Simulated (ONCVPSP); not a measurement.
**An ONCV potential for tungsten, from input to tests**

Do these settings give a usable potential? It is generated, then checked for transferability, scattering, ghosts and hardness.

Method: ONCVPSP 4.0.1.1 (patched build), PBE, scalar-relativistic.

### 1 The design

Typed settings, in words:

* element: tungsten (W, Z = 74)
* type: optimised norm-conserving Vanderbilt (ONCV)
* frozen core: [Kr] 4d10 4f14
* valence charge: 14
* reference configuration: 5s2 5p6 5d4 6s2
* partial waves: 5s+6s: rc 2.00 bohr, ncon 5, nbas 8, qcut 5 1/bohr, 2 projectors; 5p: rc 1.30 bohr, ncon 3, nbas 7, qcut 7.7 1/bohr, 3 projectors, debl 1.3 Ha; 5d: rc 2.10 bohr, ncon 4, nbas 8, qcut 8.1 1/bohr, 2 projectors, debl 3 Ha
* local potential: polynomial inside 0.95 bohr (lpopt 5, dvloc0 0 Ha)
* core correction: Teter function fitted to the true core (icmod 2), fcfact 0.5

### 2 The generation run

The input, W.dat:

```
# ATOM AND REFERENCE CONFIGURATION
# atsym  z   nc   nv     iexc    psfile
  W 74.00   10    4        4      upf
#
#   n    l    f
    1    0    2.00
    2    0    2.00
    2    1    6.00
    3    0    2.00
    3    1    6.00
    3    2   10.00
    4    0    2.00
    4    1    6.00
    4    2   10.00
    4    3   14.00
    5    0    2.00
    5    1    6.00
    5    2    4.00
    6    0    2.00
#
# PSEUDOPOTENTIAL AND OPTIMIZATION
# lmax
    2
#
#   l,   rc,      ep,       ncon, nbas, qcut
    0    2.00    0.00    5    8    5.00
    1    1.30    0.00    3    7    7.70
    2    2.10    0.00    4    8    8.10
#
# LOCAL POTENTIAL
# lloc, lpopt,  rc(5),   dvloc0
    4    5    0.95    0.00
#
# VANDERBILT-KLEINMAN-BYLANDER PROJECTORs
# l, nproj, debl
    0    2    1.60
    1    3    1.30
    2    2    3.00
#
# MODEL CORE CHARGE
# icmod, fcfact, rcfact
    2    0.50    1.10
#
# LOG DERIVATIVE ANALYSIS
# epsh1, epsh2, depsh
   -4.00    5.00    0.02
#
# OUTPUT GRID
# rlmax, drl
    6.00    0.01
#
# TEST CONFIGURATIONS
# ncnf
    4
# nvcnf
#   n    l    f
    4
    5    0    2.00
    5    1    6.00
    5    2    4.00
    6    0    1.00
#
    4
    5    0    2.00
    5    1    6.00
    5    2    4.00
    6    0    0.00
#
    4
    5    0    2.00
    5    1    6.00
    5    2    3.00
    6    0    0.00
#
    4
    5    0    2.00
    5    1    6.00
    5    2    4.50
    6    0    1.50
#
```

On the command line:

```sh
oncvpsp.x < W.dat > W.out
```

What the program wrote to W.out (without the consistency checks and plot data):

```text
ONCVPSP  (Optimized Norm-Conservinng Vanderbilt PSeudopotential)
scalar-relativistic version 4.0.1.1, modified

#   n    l    f        energy (Ha)
    1    0    2.00    -2.5540165E+03
    2    0    2.00    -4.4081250E+02
    2    1    6.00    -3.8546869E+02
    3    0    2.00    -1.0152223E+02
    3    1    6.00    -8.5135760E+01
    3    2   10.00    -6.6302367E+01
    4    0    2.00    -2.0944040E+01
    4    1    6.00    -1.5570103E+01
    4    2   10.00    -8.7621447E+00
    4    3   14.00    -1.2203271E+00
    5    0    2.00    -2.9058909E+00
    5    1    6.00    -1.5876493E+00
    5    2    4.00    -1.6464925E-01
    6    0    2.00    -2.0995059E-01

Reference configufation results
  iterations    36
  all-electron total energy (Ha)   -1.61425134D+04

Begin loop to  construct optimized pseudo wave functions
and semi-local pseudopoentials for all angular momenta

Calculating optimized projector #   1

 for l=   0

    Fraction of norm inside rc  0.984906
    Optimizing pswf for qcut=   5.00 a_B^-1,  ecut=  12.52 Ha
    Residual kinetic energy error=  8.13D-04 Ha

    Energy error per electron        Cutoff
         Ha          eV             Ha
         0.01000     0.27211        5.05
         0.00100     0.02721       12.03
         0.00010     0.00272       37.56
         0.00001     0.00027       44.80

Calculating optimized projector #   2

 for l=   0

    Fraction of norm inside rc  0.121050
    Optimizing pswf for qcut=   5.00 a_B^-1,  ecut=  12.52 Ha
    Residual kinetic energy error=  7.99D-04 Ha

    Energy error per electron        Cutoff
         Ha          eV             Ha
         0.01000     0.27211        4.25
         0.00100     0.02721       11.95
         0.00010     0.00272       38.03
         0.00001     0.00027       51.66

WARNING wellstate: negative energy specified for n= 6 l=  1
WARNING scattering state with energy  0.25000000
WARNING will be used for the first projector

   Wellstate for l =  1  n =  6
     eigenvalue =   0.2500
     asymptotic potential =   0.7500
     half-point radius =  3.7184

   Wellstate for l =  1  n =  7
     eigenvalue =   1.5500
     asymptotic potential =   2.0500
     half-point radius =  3.7349

Calculating optimized projector #   1

 for l=   1

    Fraction of norm inside rc  0.593248
    Optimizing pswf for qcut=   7.70 a_B^-1,  ecut=  29.64 Ha
    Residual kinetic energy error=  2.73D-04 Ha

    Energy error per electron        Cutoff
         Ha          eV             Ha
         0.01000     0.27211       19.59
         0.00100     0.02721       26.17
         0.00010     0.00272       60.09
         0.00001     0.00027      136.48

Calculating optimized projector #   2

 for l=   1

    Fraction of norm inside rc  0.071561
    Optimizing pswf for qcut=   7.70 a_B^-1,  ecut=  29.64 Ha
    Residual kinetic energy error=  9.31D-05 Ha

    Energy error per electron        Cutoff
         Ha          eV             Ha
         0.01000     0.27211       12.92
         0.00100     0.02721       23.53
         0.00010     0.00272       29.66
         0.00001     0.00027       66.31

Calculating optimized projector #   3

 for l=   1

    Fraction of norm inside rc  0.054595
    Optimizing pswf for qcut=   7.70 a_B^-1,  ecut=  29.64 Ha
    Residual kinetic energy error=  1.63D-04 Ha

    Energy error per electron        Cutoff
         Ha          eV             Ha
         0.01000     0.27211       15.51
         0.00100     0.02721       24.96
         0.00010     0.00272       31.38
         0.00001     0.00027       75.19

   Wellstate for l =  2  n =  7
     eigenvalue =   2.8354
     asymptotic potential =   3.3354
     half-point radius =  3.4491

Calculating optimized projector #   1

 for l=   2

    Fraction of norm inside rc  0.605826
    Optimizing pswf for qcut=   8.10 a_B^-1,  ecut=  32.77 Ha
    Residual kinetic energy error=  4.70D-09 Ha

    Energy error per electron        Cutoff
         Ha          eV             Ha
         0.01000     0.27211       11.24
         0.00100     0.02721       15.48
         0.00010     0.00272       19.41
         0.00001     0.00027       22.85

Calculating optimized projector #   2

 for l=   2

    Fraction of norm inside rc  0.194565
    Optimizing pswf for qcut=   8.10 a_B^-1,  ecut=  32.77 Ha
    Residual kinetic energy error=  1.66D-08 Ha

    Energy error per electron        Cutoff
         Ha          eV             Ha
         0.01000     0.27211       13.41
         0.00100     0.02721       17.06
         0.00010     0.00272       19.55
         0.00001     0.00027       21.49

Construct Vanderbilt / Kleinmman-Bylander projectors

B matrix Hermiticity error, ll=   0
   1   2    3.5638E-04

  Orthonormal projector coefficients  1.7355E+01  2.1839E+00

B matrix Hermiticity error, ll=   1
   1   2    2.6370E-04
   1   3   -4.4327E-04
   2   3    7.8124E-05

  Orthonormal projector coefficients  2.0948E+01  8.4346E+00  1.7020E+00

B matrix Hermiticity error, ll=   2
   1   2   -2.7254E-04

  Orthonormal projector coefficients  8.4911E+00  7.3953E-01

Model core correction analysis
  based on d2Exc/dn_idn_j

d2excae - all-electron derivatives

   -2.864947D-02   -2.496484D-02   -1.054594D-02   -1.580830D-03
   -2.496484D-02   -2.512009D-02   -1.429828D-02   -2.556739D-03
   -1.054592D-02   -1.429828D-02   -1.789952D-02   -1.296839D-02
   -1.580716D-03   -2.556396D-03   -1.296653D-02   -2.405101D-02

d2excps - pseudofunction derivatives with no core correction

   -5.459342D-02   -3.297565D-02   -1.242337D-02   -3.913625D-03
   -3.297550D-02   -3.245706D-02   -1.652688D-02   -3.051525D-03
   -1.242322D-02   -1.652700D-02   -1.877667D-02   -1.320742D-02
   -3.916024D-03   -3.051195D-03   -1.320552D-02   -2.438375D-02

rms 2nd derivative error    7.435664E-03

amplitude prefactor, scale prefactor
    8.8782    1.2213

d2excps - pseudofunction derivatives with core correction

   -2.581181D-02   -2.242452D-02   -1.012135D-02   -1.595793D-03
   -2.242430D-02   -2.599093D-02   -1.505675D-02   -2.394178D-03
   -1.012129D-02   -1.505679D-02   -1.845179D-02   -1.306497D-02
   -1.595665D-03   -2.393809D-03   -1.306306D-02   -2.417413D-02

rms 2nd derivative error    1.215052E-03

Pseudoatom total energy  -68.745349

Diagnostic tests using Vanderbilt-Kleinman-Bylander pseudopotentials
  1 or more projectors used as specified by nproj input data

   l    rcore       rmatch      e in        delta e   norm test  slope test

   0   2.0002565   2.0609886  -2.9058909  -0.0000011   1.0001084   1.0000869
   0   2.0002565   2.0609886  -0.2099506   0.0000016   1.0000203   1.0000124

   1   1.3002626   1.3397414  -1.5876493   0.0000600   1.0001646   1.0002896
   1   1.3002626   1.3397414   0.2500000   0.0000887   1.0004397   1.0004397
   1   1.3002626   1.3397414   1.5500000   0.0000251   1.0005587   1.0005587

   2   2.1108993   2.1749907  -0.1646492   0.0000000   1.0000467   1.0000530
   2   2.1108993   2.1749907   2.8353508   0.0000599   1.0002121   1.0002121

 Testing for bound ghosts
   n   l    E NL Schr. Eq   E Basis Diag.   E Cutoff

   1   0       -2.905892       -2.905888     66.40
       0                       -1.727789     66.40  WARNING - GHOST(-)
   2   0       -0.209949       -0.192436     66.40

   2   1       -1.587589       -1.586986    178.70

   3   2       -0.164649       -0.162399     77.27

 Testing for highly-localized positive-energy ghosts
       l    <radius>/rc     E Basis Diag.   E Cutoff

       1        0.730157       12.236272    178.70  WARNING - GHOST(+)

Test configuration 0

   n   l     f        eae           eps        diff
   1   0  2.0000-2554.01648257
   2   0  2.0000 -440.81249975
   2   1  6.0000 -385.46869021
   3   0  2.0000 -101.52222840
   3   1  6.0000  -85.13576036
   3   2 10.0000  -66.30236720
   4   0  2.0000  -20.94403960
   4   1  6.0000  -15.57010256
   4   2 10.0000   -8.76214472
   4   3 14.0000   -1.22032709
   5   0  2.0000   -2.90589091   -2.90589201   -1.10D-06
   5   1  6.0000   -1.58764932   -1.58758932    6.00D-05
   5   2  4.0000   -0.16464925   -0.16464924    3.15D-09
   6   0  2.0000   -0.20995059   -0.20994902    1.57D-06

    Total energies and differences
      AE_ref= -1.61425134D+04  AE_tst= -1.61425134D+04  dif=  0.00D+00
      PS_ref= -6.87453486D+01  PS_tst= -6.87453486D+01  dif=  2.42D-13
      PSP excitation error= -2.42D-13

Test configuration 1

   n   l     f        eae           eps        diff
   1   0  2.0000-2554.29339267
   2   0  2.0000 -441.08744223
   2   1  6.0000 -385.74369191
   3   0  2.0000 -101.79738334
   3   1  6.0000  -85.41091876
   3   2 10.0000  -66.57739252
   4   0  2.0000  -21.21929772
   4   1  6.0000  -15.84531711
   4   2 10.0000   -9.03722917
   4   3 14.0000   -1.49534176
   5   0  2.0000   -3.18114191   -3.18281209   -1.67D-03
   5   1  6.0000   -1.86379527   -1.86394822   -1.53D-04
   5   2  4.0000   -0.43098130   -0.43084223    1.39D-04
   6   0  1.0000   -0.44766545   -0.44770984   -4.44D-05

    Total energies and differences
      AE_ref= -1.61425134D+04  AE_tst= -1.61421869D+04  dif=  3.26D-01
      PS_ref= -6.87453486D+01  PS_tst= -6.84187430D+01  dif=  3.27D-01
      PSP excitation error= -1.44D-04

Test configuration 2

   n   l     f        eae           eps        diff
   1   0  2.0000-2554.61257383
   2   0  2.0000 -441.40399517
   2   1  6.0000 -386.06033646
   3   0  2.0000 -102.11383988
   3   1  6.0000  -85.72738216
   3   2 10.0000  -66.89373317
   4   0  2.0000  -21.53583630
   4   1  6.0000  -16.16181158
   4   2 10.0000   -9.35356450
   4   3 14.0000   -1.81143461
   5   0  2.0000   -3.49679521   -3.50113497   -4.34D-03
   5   1  6.0000   -2.17922323   -2.17984311   -6.20D-04
   5   2  4.0000   -0.73062511   -0.73023480    3.90D-04

    Total energies and differences
      AE_ref= -1.61425134D+04  AE_tst= -1.61416107D+04  dif=  9.03D-01
      PS_ref= -6.87453486D+01  PS_tst= -6.78423083D+01  dif=  9.03D-01
      PSP excitation error= -3.54D-04

Test configuration 3

   n   l     f        eae           eps        diff
   1   0  2.0000-2555.09139038
   2   0  2.0000 -441.88462466
   2   1  6.0000 -386.54100199
   3   0  2.0000 -102.59157382
   3   1  6.0000  -86.20512918
   3   2 10.0000  -67.37199265
   4   0  2.0000  -22.01305344
   4   1  6.0000  -16.63916079
   4   2 10.0000   -9.83111873
   4   3 14.0000   -2.28795387
   5   0  2.0000   -3.96754052   -3.97471722   -7.18D-03
   5   1  6.0000   -2.63955155   -2.64203417   -2.48D-03
   5   2  3.0000   -1.14320517   -1.14334039   -1.35D-04

    Total energies and differences
      AE_ref= -1.61425134D+04  AE_tst= -1.61406779D+04  dif=  1.84D+00
      PS_ref= -6.87453486D+01  PS_tst= -6.69095830D+01  dif=  1.84D+00
      PSP excitation error= -3.01D-04

Test configuration 4

   n   l     f        eae           eps        diff
   1   0  2.0000-2553.97984504
   2   0  2.0000 -440.77405068
   2   1  6.0000 -385.43029219
   3   0  2.0000 -101.48426060
   3   1  6.0000  -85.09779418
   3   2 10.0000  -66.26423590
   4   0  2.0000  -20.90610636
   4   1  6.0000  -15.53210212
   4   2 10.0000   -8.72399297
   4   3 14.0000   -1.18222121
   5   0  2.0000   -2.86852203   -2.86935076   -8.29D-04
   5   1  6.0000   -1.55298896   -1.55282160    1.67D-04
   5   2  4.5000   -0.14201051   -0.14190282    1.08D-04
   6   0  1.5000   -0.19894580   -0.19903709   -9.13D-05

    Total energies and differences
      AE_ref= -1.61425134D+04  AE_tst= -1.61424878D+04  dif=  2.55D-02
      PS_ref= -6.87453486D+01  PS_tst= -6.87196797D+01  dif=  2.57D-02
      PSP excitation error= -1.28D-04
```

Wall time 3.9 s (1 thread of AMD EPYC 9R45, shared host).

The projector energies used in the p channel were -1.588, 0.250, 1.550 Ha; the program set a typed value aside.

All-electron and pseudo partial waves u(r) = r·R(r), from the program's wave files:

| r (bohr) | 5p AE | 5p PS |
| --- | --- | --- |
| 0.105 | 0.2181 | 0.0142 |
| 0.210 | 0.1230 | 0.0579 |
| 0.315 | -0.4425 | 0.1339 |
| 0.420 | -0.5009 | 0.2443 |
| 0.525 | -0.1828 | 0.3863 |
| 0.630 | 0.2306 | 0.5484 |
| 0.735 | 0.5866 | 0.7117 |
| 0.840 | 0.8358 | 0.8552 |
| 0.945 | 0.9796 | 0.9618 |
| 1.050 | 1.0375 | 1.0206 |
| 1.155 | 1.0328 | 1.0271 |
| 1.260 | 0.9865 | 0.9862 |
| 1.365 | 0.9153 | 0.9151 |
| 1.470 | 0.8313 | 0.8311 |
| 1.575 | 0.7430 | 0.7429 |
| 1.680 | 0.6559 | 0.6559 |
| 1.785 | 0.5736 | 0.5735 |
| 1.890 | 0.4978 | 0.4977 |
| 1.995 | 0.4294 | 0.4294 |
| 2.100 | 0.3686 | 0.3686 |
| 2.205 | 0.3152 | 0.3151 |
| 2.310 | 0.2686 | 0.2686 |
| 2.415 | 0.2283 | 0.2282 |
| 2.520 | 0.1935 | 0.1935 |
| 2.625 | 0.1637 | 0.1637 |
| 2.730 | 0.1383 | 0.1383 |

Densities times 4π (e/bohr³); a dash where the program caps the true core:

```csv
r (bohr),pseudo valence,true core,model core
0.105,6.29,–,84.01
0.315,6.874,–,68.26
0.525,8.371,–,44.69
0.735,9.964,47.65,23.11
0.945,9.708,10.24,9.1
1.155,7.337,2.643,2.544
1.365,4.473,0.7942,0.4331
1.575,2.528,0.2634,0.02716
1.785,1.453,0.09314,0.0003251
1.995,0.8876,0.03451,0.00162
2.205,0.5804,0.01325,0.0001905
2.415,0.4009,0.005245,3.678e-05
2.625,0.2872,0.002128,6.822e-05
```

### 3 The configuration tests of the same run

Excitation and ionisation energies from 5s2 5p6 5d4 6s2, with the error of the potential.

| valence configuration | charge | ΔE all-electron (eV) | error AE − PS (meV) |
| --- | --- | --- | --- |
| 5s2 5p6 5d4 6s1 | +1 | 8.883 | -3.9 |
| 5s2 5p6 5d4 6s0 | +2 | 24.563 | -9.6 |
| 5s2 5p6 5d3 6s0 | +3 | 49.946 | -8.2 |
| 5s2 5p6 5d4.5 6s1.5 | 0 | 0.695 | -3.5 |

### 4 Scattering by logarithmic derivatives

Taken from the files of the generation run. The phase is arctan(r·R′/R) of the radial function R, unwrapped, with energies in Ha. A pole is an energy at which the radial function vanishes at the test radius. The pseudo phase is shifted by a multiple of π to meet the all-electron one at the reference energy. Levels narrower than the energy grid can be missing from the poles. The last column is the largest difference on the grid between −0.5 and +0.5 Ha.

```tsv
channel	radius (bohr)	reference (Ha)	poles AE	poles PS	window around the reference with phases within 0.05 rad (Ha)	largest difference near zero (rad)
s	2.02	-0.21	-2.78, 3.47	-2.78, -1.72, 3.48	above -1.7	0.001
p	1.32	-1.59	1.80	1.80	the whole range	0.000
d	2.14	-0.16	0.59	0.59	the whole range	0.000
```

Phases (rad) along the scan:

```csv
E (Ha),s AE,s PS,p AE,p PS
-3.98,1.273,4.414,0.687,0.687
-3.50,1.161,4.302,0.394,0.394
-3.02,-0.800,2.341,-0.044,-0.044
-2.54,-1.709,1.433,-0.521,-0.521
-2.06,-1.823,1.318,-0.877,-0.877
-1.58,-1.915,-1.912,-1.101,-1.100
-1.10,-2.041,-2.040,-1.242,-1.242
-0.62,-2.276,-2.276,-1.339,-1.339
-0.14,-2.827,-2.827,-1.408,-1.408
0.34,-3.717,-3.716,-1.461,-1.461
0.82,-4.214,-4.213,-1.503,-1.503
1.30,-4.425,-4.424,-1.539,-1.539
1.78,-4.536,-4.535,-1.570,-1.570
2.26,-4.606,-4.604,-1.598,-1.598
2.74,-4.655,-4.654,-1.625,-1.625
3.22,-4.694,-4.693,-1.651,-1.651
3.70,-4.729,-4.728,-1.677,-1.677
4.18,-4.762,-4.761,-1.705,-1.705
4.66,-4.797,-4.797,-1.735,-1.735
```

### 5 Plane-wave cutoff and ghosts

From the same output: the cutoffs (Ha) at which the residual kinetic energy of the hardest occupied pseudo-wave falls to 1 and 0.1 mHa per electron are 26 Ha and 60 Ha.

The program's own ghost test: GHOST(-) flagged for s at -47.0 eV; GHOST(+) flagged for p at 333.0 eV.

Cutoff (Ha) at which the first wave of each channel reaches a given error (Ha per electron):

| error | s | p | d |
| --- | --- | --- | --- |
| 1.0e-02 | 5.0 | 19.6 | 11.2 |
| 3.2e-03 | 9.1 | 23.1 | 13.4 |
| 1.0e-03 | 12.0 | 26.2 | 15.5 |
| 3.2e-04 | 28.4 | 29.6 | 17.5 |
| 1.0e-04 | 37.6 | 60.1 | 19.4 |
| 3.2e-05 | 41.7 | 97.6 | 21.2 |
| 1.0e-05 | 44.8 | 136.5 | 22.9 |

### 6 Summary of results

```
                                                quantity                          value
  cutoffs for 1 and 0.1 mHa per electron, occupied waves                26 Ha and 60 Ha
                                            bound ghosts                 s at -47.02 eV
                                          GHOST(+) flags                    p at 333 eV
                            largest test error (AE − PS)  -9.6 meV, for 5s2 5p6 5d4 6s0
largest phase difference near zero energy, channels read                      0.001 rad
 rms error of d²Exc/dn², without and with the model core              7.44 and 1.22 mHa
                 projector energies reset by the program     p: -1.588, 0.250, 1.550 Ha
```

In words: A bound ghost (s) makes it unfit for use: electrons can fall into a state that the atom doesn't have. The worst unpolarised test, 5s2 5p6 5d4 6s0, is off by 9.6 meV on 24.6 eV; by total energies transferability rates as good. Atomic tests can pass in spite of a ghost, since they solve only for the levels asked. The potential is of middling hardness: the looser tolerance needs 26 Ha. At the looser tolerance the 5p wave is the slowest; 5d needs 15 Ha. Near zero energy the phases of the channels with partial waves agree within 0.001 rad. The pseudo curves have a pole with no partner nearby in the atom's: s at -1.72 Ha. The program also flags highly localised states, GHOST(+) (p). These are tests on the free atom; a crystal test is still owed.
